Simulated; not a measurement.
# VNiP: one candidate structure, part 3 of 4

Where does VNiP go from the start given, matlockite type (P4/nmm, No. 129)?

DFT PBE, scalar-relativistic, plane waves, PAW. The steps go on from the part before.

**4. Full relaxation**

Input file input.yaml:

```yaml
crystal:
  lattice:
    - [3.2616255659, 0.0, 0.0]
    - [0.0, 3.2616255659, 0.0]
    - [0.0, 0.0, 7.140523538]
  atoms:
    - { symbol: V, position: [0.5, 0.0, 0.2483899153] }
    - { symbol: V, position: [0.0, 0.5, 0.7516100847] }
    - { symbol: Ni, position: [0.5, 0.0, 0.5878535643] }
    - { symbol: Ni, position: [0.0, 0.5, 0.4121464357] }
    - { symbol: P, position: [0.0, 0.0, 0.0] }
    - { symbol: P, position: [0.5, 0.5, 0.0] }
basis:
  ecutwfc: 420
kpoints:
  mp_grid: { grid: [12, 12, 6] }
hamiltonian:
  xc: pbe
scf:
  occupations: { method: gaussian, width: 0.1 }
output:
  forces: true
  stress: true
  eigenvalues: true
relax:
  adjacent_minimum: "off"
  f_tol: 0.01
  max_steps: 80
  cell: { stress_tol: 0.05 }
```

Launch:

```console
$ dft run input.yaml --threads 1 --pin off --max-ram 2560MiB --backend cpu --events-out ev --progress --plain --runs-dir out
```

The log of the run:

```text
Warning: RAYON_NUM_THREADS=1 ignored (pool sized by the plan → 1); use --threads N
Engine: dft, aarch64-unknown-linux-gnu
Pseudopotentials: kind: paw
Pseudopotential: V, paw, valence charge 13, recommended cutoff 420 eV (normal), V.paw
Pseudopotential: Ni, paw, valence charge 18, recommended cutoff 420 eV (normal), Ni.paw
Pseudopotential: P, paw, valence charge 5, recommended cutoff 420 eV (normal), P.paw
Functional definition: PBE
  parameter kappa = 0.804
  parameter beta = 0.06672455060314922
  exchange = pbe_x(kappa = kappa, mu = beta*pi^2/3)
  correlation = pbe_c(beta = beta)
Crystal: 6 atoms, lattice volume = 75.962 Å³
Basis set: ecut = 420 eV, 1471 PW (Γ), exchange–correlation on 48×48×96 points (8 copies of the dense FFT grid, shifted against one another)
Bands: 44, of which v1, the nominal top of the filled ones, is band 36 counted from 1 (35 counted from 0)
Symmetry: 16 space group operations
Space group: P4/nmm (ITA 129), of the structure as read, at distance tolerance 4.2e-5 Å
k-points: 112 of 864
Non-local potential: V, projectors of the file, l = 0: 3, l = 1: 2, l = 2: 3, l = 3: 1
Non-local potential: Ni, projectors of the file, l = 0: 3, l = 1: 2, l = 2: 3, l = 3: 1
Non-local potential: P, projectors of the file, l = 0: 2, l = 1: 2, l = 2: 2
PAW form: soft (Blöchl's): semilocal exchange-correlation on the pseudo side does not see the compensation charge
PAW one-centre angular grid: V, 590 points (default); XC on 64 Gauss nodes
PAW one-centre angular grid: Ni, 590 points (default); XC on 64 Gauss nodes
PAW one-centre angular grid: P, 110 points (default); XC on 64 Gauss nodes
Initial density: superposition of atomic densities (neutral atoms: chi_scale 0, normalization atom), corrected by the library's trained network
Initial wavefunctions: pseudopotential atomic-orbital guess
Functional: x = pbe(κ = 0.804, μ = 0.2195149727645171), c = pbe(β = 0.06672455060314922)
SCF iter   1: F=—  HF=-19016.808712 eV  |F-HF|=—  |Δ(HF+E_count)|=         —  Δρ=1.01e-2  dr2=9.68e-2  ethr=1.77e-3  ⟨swp⟩=5.8  Hψ=18663  notcnv=0
preconditioner: auto → Kerker (q_TF=auto, 2.704 Å⁻¹)  [metal: Δε(μ)=0.012 eV  Ē_g=5.179 eV  σ=0.100 eV  W_gap=0.06  n_scr=26 (ndim 8)  ℏωp=26.9 eV  f_vac=0.000  D(μ)=3.86/eV (n_scr^D=38)]
SCF iter   2: F=—  HF=-19016.804929 eV  |F-HF|=—  |Δ(HF+E_count)|=   3.78e-3  Δρ=5.14e-3  dr2=4.20e-2  ethr=1.34e-4  ⟨swp⟩=1.0  Hψ=5825  notcnv=0
SCF iter   3: F=—  HF=-19016.802249 eV  |F-HF|=—  |Δ(HF+E_count)|=   2.68e-3  Δρ=8.59e-4  dr2=1.87e-3  ethr=5.84e-5  ⟨swp⟩=1.6  Hψ=5024  notcnv=0
SCF iter   4: F=—  HF=-19016.802114 eV  |F-HF|=—  |Δ(HF+E_count)|=   1.35e-4  Δρ=5.26e-4  dr2=1.63e-4  ethr=2.59e-6  ⟨swp⟩=2.1  Hψ=6441  notcnv=0
SCF iter   5: F=—  HF=-19016.802091 eV  |F-HF|=—  |Δ(HF+E_count)|=   2.31e-5  Δρ=2.66e-4  dr2=8.58e-5  ethr=2.27e-7  ⟨swp⟩=2.0  Hψ=7033  notcnv=0
SCF iter   6: F=—  HF=-19016.802122 eV  |F-HF|=—  |Δ(HF+E_count)|=   3.19e-5  Δρ=4.87e-5  dr2=3.66e-6  ethr=1.19e-7  ⟨swp⟩=1.8  Hψ=5363  notcnv=0
SCF iter   7: F=—  HF=-19016.802122 eV  |F-HF|=—  |Δ(HF+E_count)|=   1.76e-7  Δρ=2.06e-5  dr2=2.32e-7  ethr=5.08e-9  ⟨swp⟩=2.0  Hψ=7233  notcnv=0
SCF iter   8: F=-19016.802122 eV  HF=-19016.802122 eV  |F-HF|=2.68e-8  |Δ(HF+E_count)|=   2.12e-8  Δρ=7.79e-6  dr2=4.69e-8  ethr=1.39e-10  ⟨swp⟩=8.4  Hψ=20342  notcnv=0
SCF 1 converged in 8 iterations: F = -19016.802122 eV  dr2 = 4.69e-8
relax step   1: F+E_penalty+E_count = -19016.80212217 eV  Δ(F+E_penalty+E_count) = +0.000e0 eV  max|allowed force component| = 1.558e-2 eV/Å  Δτ_max = 0.0000 Å  P = +0.053 GPa  Ω = 75.962 Å³  (8 SCF iters, dr2 threshold 1.00e-7 eV, accepted)
Crystal: 6 atoms, lattice volume = 75.966 Å³
Initial density: handed on by an earlier stage of this run
Initial wavefunctions: those handed on with the density
iter 1 solved again at ethr=1.06e-7 eV; its pass at ethr=3.10e-3 eV (dr2=7.63e-5 eV) is discarded
SCF iter   1: F=—  HF=-19016.802160 eV  |F-HF|=—  |Δ(HF+E_count)|=         —  Δρ=2.99e-4  dr2=7.59e-5  ethr=1.06e-7  ⟨swp⟩=2.0  Hψ=20898  notcnv=0
preconditioner: auto → Kerker (q_TF=auto, 2.704 Å⁻¹)  [metal: Δε(μ)=0.012 eV  Ē_g=5.187 eV  σ=0.100 eV  W_gap=0.07  n_scr=26 (ndim 8)  ℏωp=26.9 eV  f_vac=0.000  D(μ)=3.77/eV (n_scr^D=38)]
SCF iter   2: F=—  HF=-19016.802209 eV  |F-HF|=—  |Δ(HF+E_count)|=   4.88e-5  Δρ=1.11e-4  dr2=1.58e-5  ethr=1.05e-7  ⟨swp⟩=1.0  Hψ=4928  notcnv=0
SCF iter   3: F=—  HF=-19016.802200 eV  |F-HF|=—  |Δ(HF+E_count)|=   9.65e-6  Δρ=5.28e-5  dr2=3.70e-6  ethr=2.19e-8  ⟨swp⟩=1.0  Hψ=4928  notcnv=0
SCF iter   4: F=—  HF=-19016.802199 eV  |F-HF|=—  |Δ(HF+E_count)|=   2.26e-7  Δρ=1.41e-5  dr2=1.68e-7  ethr=5.14e-9  ⟨swp⟩=1.4  Hψ=5021  notcnv=0
iter 5 did not close the SCF: its close was put off for the readings that it lacked (scf_convergence_deferred on its scf_iter line)
SCF iter   5: F=-19016.802199 eV  HF=-19016.802199 eV  |F-HF|=1.90e-8  |Δ(HF+E_count)|=   2.49e-8  Δρ=6.22e-6  dr2=2.06e-8  ethr=2.33e-10  ⟨swp⟩=2.0  Hψ=6749  notcnv=0
SCF iter   6: F=-19016.802199 eV  HF=-19016.802199 eV  |F-HF|=2.30e-9  |Δ(HF+E_count)|=   1.89e-9  Δρ=1.63e-6  dr2=2.99e-9  ethr=2.86e-11  ⟨swp⟩=2.9  Hψ=17447  notcnv=0
SCF 2 converged in 6 iterations: F = -19016.802199 eV  dr2 = 2.99e-9
relax step   2: F+E_penalty+E_count = -19016.80219934 eV  Δ(F+E_penalty+E_count) = -7.718e-5 eV  max|allowed force component| = 7.192e-3 eV/Å  Δτ_max = 0.0012 Å  P = +0.043 GPa  Ω = 75.966 Å³  energy of the carried Pulay correction = -1.136e-6 eV  (6 SCF iters, dr2 threshold 3.85e-8 eV, accepted)
Crystal: 6 atoms, lattice volume = 75.986 Å³
iter 1 solved again at ethr=5.71e-8 eV; its pass at ethr=3.10e-3 eV (dr2=4.11e-5 eV) is discarded
SCF iter   1: F=—  HF=-19016.802171 eV  |F-HF|=—  |Δ(HF+E_count)|=         —  Δρ=2.38e-4  dr2=4.11e-5  ethr=5.71e-8  ⟨swp⟩=2.0  Hψ=20900  notcnv=0
preconditioner: auto → Kerker (q_TF=auto, 2.704 Å⁻¹)  [metal: Δε(μ)=0.011 eV  Ē_g=5.186 eV  σ=0.100 eV  W_gap=0.06  n_scr=26 (ndim 8)  ℏωp=26.9 eV  f_vac=0.000  D(μ)=3.77/eV (n_scr^D=38)]
SCF iter   2: F=—  HF=-19016.802222 eV  |F-HF|=—  |Δ(HF+E_count)|=   5.17e-5  Δρ=8.21e-5  dr2=6.64e-6  ethr=5.70e-8  ⟨swp⟩=1.0  Hψ=4928  notcnv=0
SCF iter   3: F=—  HF=-19016.802213 eV  |F-HF|=—  |Δ(HF+E_count)|=   9.71e-6  Δρ=3.71e-5  dr2=1.53e-6  ethr=9.22e-9  ⟨swp⟩=1.0  Hψ=4928  notcnv=0
SCF iter   4: F=—  HF=-19016.802213 eV  |F-HF|=—  |Δ(HF+E_count)|=   6.75e-8  Δρ=9.18e-6  dr2=5.32e-8  ethr=2.12e-9  ⟨swp⟩=1.3  Hψ=5019  notcnv=0
iter 5 did not close the SCF: its close was put off for the readings that it lacked (scf_convergence_deferred on its scf_iter line)
SCF iter   5: F=-19016.802213 eV  HF=-19016.802213 eV  |F-HF|=9.41e-9  |Δ(HF+E_count)|=   4.15e-9  Δρ=3.97e-6  dr2=9.65e-9  ethr=7.39e-11  ⟨swp⟩=2.0  Hψ=6798  notcnv=0
SCF iter   6: F=-19016.802213 eV  HF=-19016.802213 eV  |F-HF|=1.05e-9  |Δ(HF+E_count)|=  9.97e-10  Δρ=1.16e-6  dr2=1.31e-9  ethr=1.34e-11  ⟨swp⟩=3.0  Hψ=17463  notcnv=0
SCF 3 converged in 6 iterations: F = -19016.802213 eV  dr2 = 1.31e-9
relax step   3: F+E_penalty+E_count = -19016.80221268 eV  Δ(F+E_penalty+E_count) = -1.334e-5 eV  max|allowed force component| = 1.131e-3 eV/Å  Δτ_max = 0.0009 Å  P = -0.002 GPa  Ω = 75.986 Å³  energy of the carried Pulay correction = -8.243e-6 eV  (6 SCF iters, dr2 threshold 1.36e-8 eV, accepted)
Initial wavefunctions: pseudopotential atomic-orbital guess (no wavefunctions were taken with the density)
iter 1 solved again at ethr=2.19e-6 eV; its pass at ethr=3.10e-3 eV (dr2=1.58e-3 eV) is discarded
SCF iter   1: F=—  HF=-19016.802139 eV  |F-HF|=—  |Δ(HF+E_count)|=         —  Δρ=1.25e-4  dr2=2.48e-7  ethr=2.19e-6  ⟨swp⟩=2.2  Hψ=28302  notcnv=0
eigensolver tolerance schedule: the retry pair's looser diagonalisation over-reported the residual by 6347.64 of it (diagonalisation noise at an unbounded share of the residual, at the tolerance the schedule requests for it); recorded, not acted on — ethr = c·dr2/N_el stays at c = 1.0e-1
preconditioner: auto → Kerker (q_TF=auto, 2.704 Å⁻¹)  [metal: Δε(μ)=0.012 eV  Ē_g=5.185 eV  σ=0.100 eV  W_gap=0.07  n_scr=26 (ndim 8)  ℏωp=26.9 eV  f_vac=0.000  D(μ)=3.77/eV (n_scr^D=38)]
SCF iter   2: F=—  HF=-19016.802212 eV  |F-HF|=—  |Δ(HF+E_count)|=   7.26e-5  Δρ=6.34e-5  dr2=6.32e-8  ethr=3.45e-10  ⟨swp⟩=3.1  Hψ=12241  notcnv=0
SCF iter   3: F=—  HF=-19016.802220 eV  |F-HF|=—  |Δ(HF+E_count)|=   8.52e-6  Δρ=1.97e-6  dr2=1.58e-9  ethr=8.78e-11  ⟨swp⟩=1.0  Hψ=4928  notcnv=0
iter 4 did not close the SCF: its close was put off for the readings that it lacked (scf_convergence_deferred on its scf_iter line)
SCF iter   4: F=-19016.802220 eV  HF=-19016.802220 eV  |F-HF|=1.46e-11  |Δ(HF+E_count)|=   2.06e-9  Δρ=3.02e-7  dr2=5.03e-11  ethr=2.20e-12  ⟨swp⟩=2.0  Hψ=6712  notcnv=0
iter 5 did not close the SCF: its close was put off for the readings that it lacked (scf_convergence_deferred on its scf_iter line)
SCF iter   5: F=-19016.802220 eV  HF=-19016.802220 eV  |F-HF|=2.18e-11  |Δ(HF+E_count)|=  7.28e-12  Δρ=1.81e-7  dr2=2.80e-11  ethr=1.00e-12  ⟨swp⟩=1.0  Hψ=4928  notcnv=0
iter 6 did not close the SCF: its close was put off for the readings that it lacked (scf_convergence_deferred on its scf_iter line)
SCF iter   6: F=-19016.802220 eV  HF=-19016.802220 eV  |F-HF|=3.64e-12  |Δ(HF+E_count)|=  3.64e-12  Δρ=2.88e-8  dr2=2.22e-12  ethr=1.00e-12  ⟨swp⟩=1.0  Hψ=4928  notcnv=0
iter 7 did not close the SCF: its close was put off for the readings that it lacked (scf_convergence_deferred on its scf_iter line)
SCF iter   7: F=-19016.802220 eV  HF=-19016.802220 eV  |F-HF|=3.64e-12  |Δ(HF+E_count)|=  3.64e-12  Δρ=1.98e-8  dr2=2.56e-13  ethr=1.00e-12  ⟨swp⟩=1.0  Hψ=4928  notcnv=0
SCF iter   8: F=-19016.802220 eV  HF=-19016.802220 eV  |F-HF|=3.64e-12  |Δ(HF+E_count)|=  3.64e-12  Δρ=7.61e-9  dr2=2.61e-14  ethr=1.00e-12  ⟨swp⟩=2.0  Hψ=10752  notcnv=0
SCF 4 converged in 8 iterations: F = -19016.802220 eV  dr2 = 2.61e-14
relax step   4: F+E_penalty+E_count = -19016.80222018 eV  Δ(F+E_penalty+E_count) = -7.495e-6 eV  max|allowed force component| = 1.096e-3 eV/Å  Δτ_max = 0.0000 Å  P = -0.002 GPa  Ω = 75.986 Å³  stress off target by 6.22e-3 GPa  SCF on the basis re-selected at this cell (its energy is not comparable with the rows above)  (8 SCF iters)
basis re-selected at this cell: Δ(F+E_penalty+E_count) = -7.495e-6 eV, ΔP = -0.000 GPa vs the last step (what re-selecting the basis moved, of the pressure what is left beyond the Pulay correction that the steps carried, after the strain that the cell walked since its last selection, with what the two solves' SCF thresholds leave and, on support functions, any second-order correction that the steps lacked; it is no measure of the basis error at this ecutwfc). This SCF's stress stands 6.22e-3 GPa from its target on what of the cell is left free (relax.cell.stress_tol is 5.00e-2 GPa) and its largest allowed force component is 1.10e-3 eV/Å (relax.f_tol is 1.00e-2 eV/Å): within both
SCF converged after 8 iterations
Free energy (F): -19016.802220 eV
Harris-Foulkes:  -19016.802220 eV  (|F-HF|=3.64e-12)
Internal energy: -19016.783382 eV  (E = F + TS)
E sigma→0 (E₀):  -19016.792801 eV
Entropy (-TS):   -0.018838 eV (-3.140 meV/atom)
Fermi energy:    15.398913 eV
--- Per-component energies (eV) ---
  E_band       = -912.672028
  E_kinetic    = 1391.236728
  E_local      = -12065.127183  (includes V_loc(G=0)·N_el)
  E_nonlocal   = 1247.866431
  E_hartree    = 5329.074918
  E_xc         = -558.013929
  E_vxc        = -677.083119  (∫ρ·V_xc dr)
  E_paw        = -6626.883704  (= ΣΔE_a)
  E_vpaw       = -1467.716221  (= ΣTr[D̂ρ^β])
  E_aug_tail   = 0.001501  (compensation charges beyond the density's cutoff)
  E_ewald      = -7734.938142
  E_smearing   = -0.018838  (= −TS)
  E_closure    = -0.000000  (closes the sum)
  Σ components = -19016.802220   (vs F -19016.802220, Δ=0.00e0)
--- Forces (eV/Å), atoms counted from 1 ---
  atom   1  V      0.00000000     0.00000000     0.00109605
  atom   2  V     -0.00000000     0.00000000    -0.00109605
  atom   3  Ni    -0.00000000     0.00000000    -0.00000055
  atom   4  Ni     0.00000000     0.00000000     0.00000055
  atom   5  P     -0.00000000     0.00000000    -0.00000000
  atom   6  P      0.00000000     0.00000000     0.00000000
  max |Σ_I F_I| component: 1.73e-18 eV/Å
--- Stress (GPa, compression-positive) ---
       -0.006216      -0.000000      -0.000000
       -0.000000      -0.006216      -0.000000
       -0.000000      -0.000000       0.005410
  P = ⅓ Tr σ = -0.0023 GPa (-0.023 kbar)
--- Band table (eV; the first three rows and the last of 112) ---
  k-point 0: bands = ["-87.4540", "-87.4435", "-48.8094", "-48.8029", "-47.9963", "-47.9696", "-47.7964", "-47.7964", "-47.7547", "-47.7547", "-22.7110", "-22.6938", "-22.6289", "-22.6289", "-22.6277", "-22.6277", "-0.8941", "7.9269", "9.0156", "9.9400", "9.9400", "10.1923", "12.4601", "12.6475", "12.8304", "13.4258", "13.4392", "13.8066", "13.8438", "13.8438", "13.9361", "13.9361", "14.4025", "14.5090", "14.9828", "15.4937", "15.4937", "16.6119", "16.7081", "16.7081", "16.8657", "16.9296", "17.2054", "19.2998"]
  k-point 1: bands = ["-87.4540", "-87.4435", "-48.8094", "-48.8029", "-47.9963", "-47.9696", "-47.7964", "-47.7964", "-47.7547", "-47.7547", "-22.7102", "-22.6946", "-22.6289", "-22.6289", "-22.6277", "-22.6277", "-0.8916", "7.6953", "9.4003", "9.9430", "9.9430", "10.2110", "12.3084", "12.4955", "13.0957", "13.2403", "13.4414", "13.8154", "13.8154", "13.8239", "13.9607", "13.9607", "14.4109", "14.5036", "14.8912", "15.3788", "15.3788", "16.6290", "16.8521", "16.9114", "16.9114", "16.9256", "17.3758", "18.9968"]
  k-point 2: bands = ["-87.4540", "-87.4435", "-48.8096", "-48.8028", "-47.9963", "-47.9696", "-47.7964", "-47.7964", "-47.7547", "-47.7547", "-22.7083", "-22.6965", "-22.6290", "-22.6290", "-22.6276", "-22.6276", "-0.8866", "7.4041", "9.9491", "9.9491", "10.1038", "10.2512", "12.0170", "12.4213", "12.5992", "13.4458", "13.7422", "13.7494", "13.7731", "13.7731", "13.9959", "13.9959", "14.4514", "14.4930", "14.6288", "15.2062", "15.2062", "16.6721", "16.8158", "16.9179", "17.2857", "17.2857", "17.7075", "18.5398"]
  k-point 111: bands = ["-87.4484", "-87.4484", "-48.7945", "-48.7945", "-47.9839", "-47.9839", "-47.8059", "-47.8059", "-47.7531", "-47.7531", "-22.6954", "-22.6954", "-22.6922", "-22.6922", "-22.6839", "-22.6839", "4.3962", "4.3962", "6.3340", "6.3340", "11.6323", "11.6323", "12.0895", "12.0895", "13.2967", "13.2967", "13.4216", "13.4216", "13.7804", "13.7804", "14.3067", "14.3067", "14.4100", "14.4100", "14.6806", "14.6806", "16.8112", "16.8112", "16.8402", "16.8402", "17.0457", "17.0457", "19.9750", "19.9750"]
--- Relaxed structure (3 steps of the walk, 3 accepted, 1 SCFs on fresh bases) ---
  F+E_penalty+E_count = -19016.80222018 eV   max|allowed force component| = 1.096e-3 eV/Å   (the final SCF, on the basis selected at the relaxed cell)
  cell:  # Å, volume = 75.9856 Å³
    - [3.2636408517618305, 7.416150008397947e-35, 0.0]
    - [0.0, 3.2636408517618305, 0.0]
    - [0.0, 0.0, 7.133891987899862]
  atoms:
    - { symbol: V, position: [0.49999999999999994, 1.1532844119074578e-37, 0.24855338033248414] }
    - { symbol: V, position: [4.6131376476298425e-36, 0.49999999999999994, 0.751446619667516] }
    - { symbol: Ni, position: [0.49999999999999994, 1.9605835002426823e-36, 0.588155087085318] }
    - { symbol: Ni, position: [-6.458392706681778e-36, 0.49999999999999994, 0.411844912914682] }
    - { symbol: P, position: [9.226275295259687e-37, -1.6145981766704446e-36, 1.3485915522425912e-34] }
    - { symbol: P, position: [0.49999999999999994, 0.49999999999999994, -1.3485915522425912e-34] }
```

Run time: 1.8 min. Hardware: 1 thread of Arm Neoverse V1, shared host; peak memory 0.57 GiB.

Step by step:

```csv
step,energy from step 1 (eV/cell),largest force component (eV/Å),pressure (GPa),volume (Å³)
1,0.0000,0.0156,0.05,75.96
2,-0.0001,0.0072,0.04,75.97
3,-0.0001,0.0011,0.00,75.99
4,-0.0001,0.0011,0.00,75.99
```

Step 1 is the start. Step 4 repeats the geometry before it on a plane-wave basis chosen anew for that cell, so its energy need not be comparable with the rows above.

|  | before | after | change |
| --- | --- | --- | --- |
| a (Å) | 3.262 | 3.264 | +0.1 % |
| b (Å) | 3.262 | 3.264 | +0.1 % |
| c (Å) | 7.141 | 7.134 | -0.1 % |
| volume (Å³/atom) | 12.66 | 12.66 | 0.0 % |
| shortest distance (Å) | 2.306 | 2.308 | +0.1 % |
| space group (0.01 Å) | P4/nmm | P4/nmm | same |

The run keeps the 16 symmetry operations of the start, so it could not have lowered the symmetry.

[end of part 3 of 4]
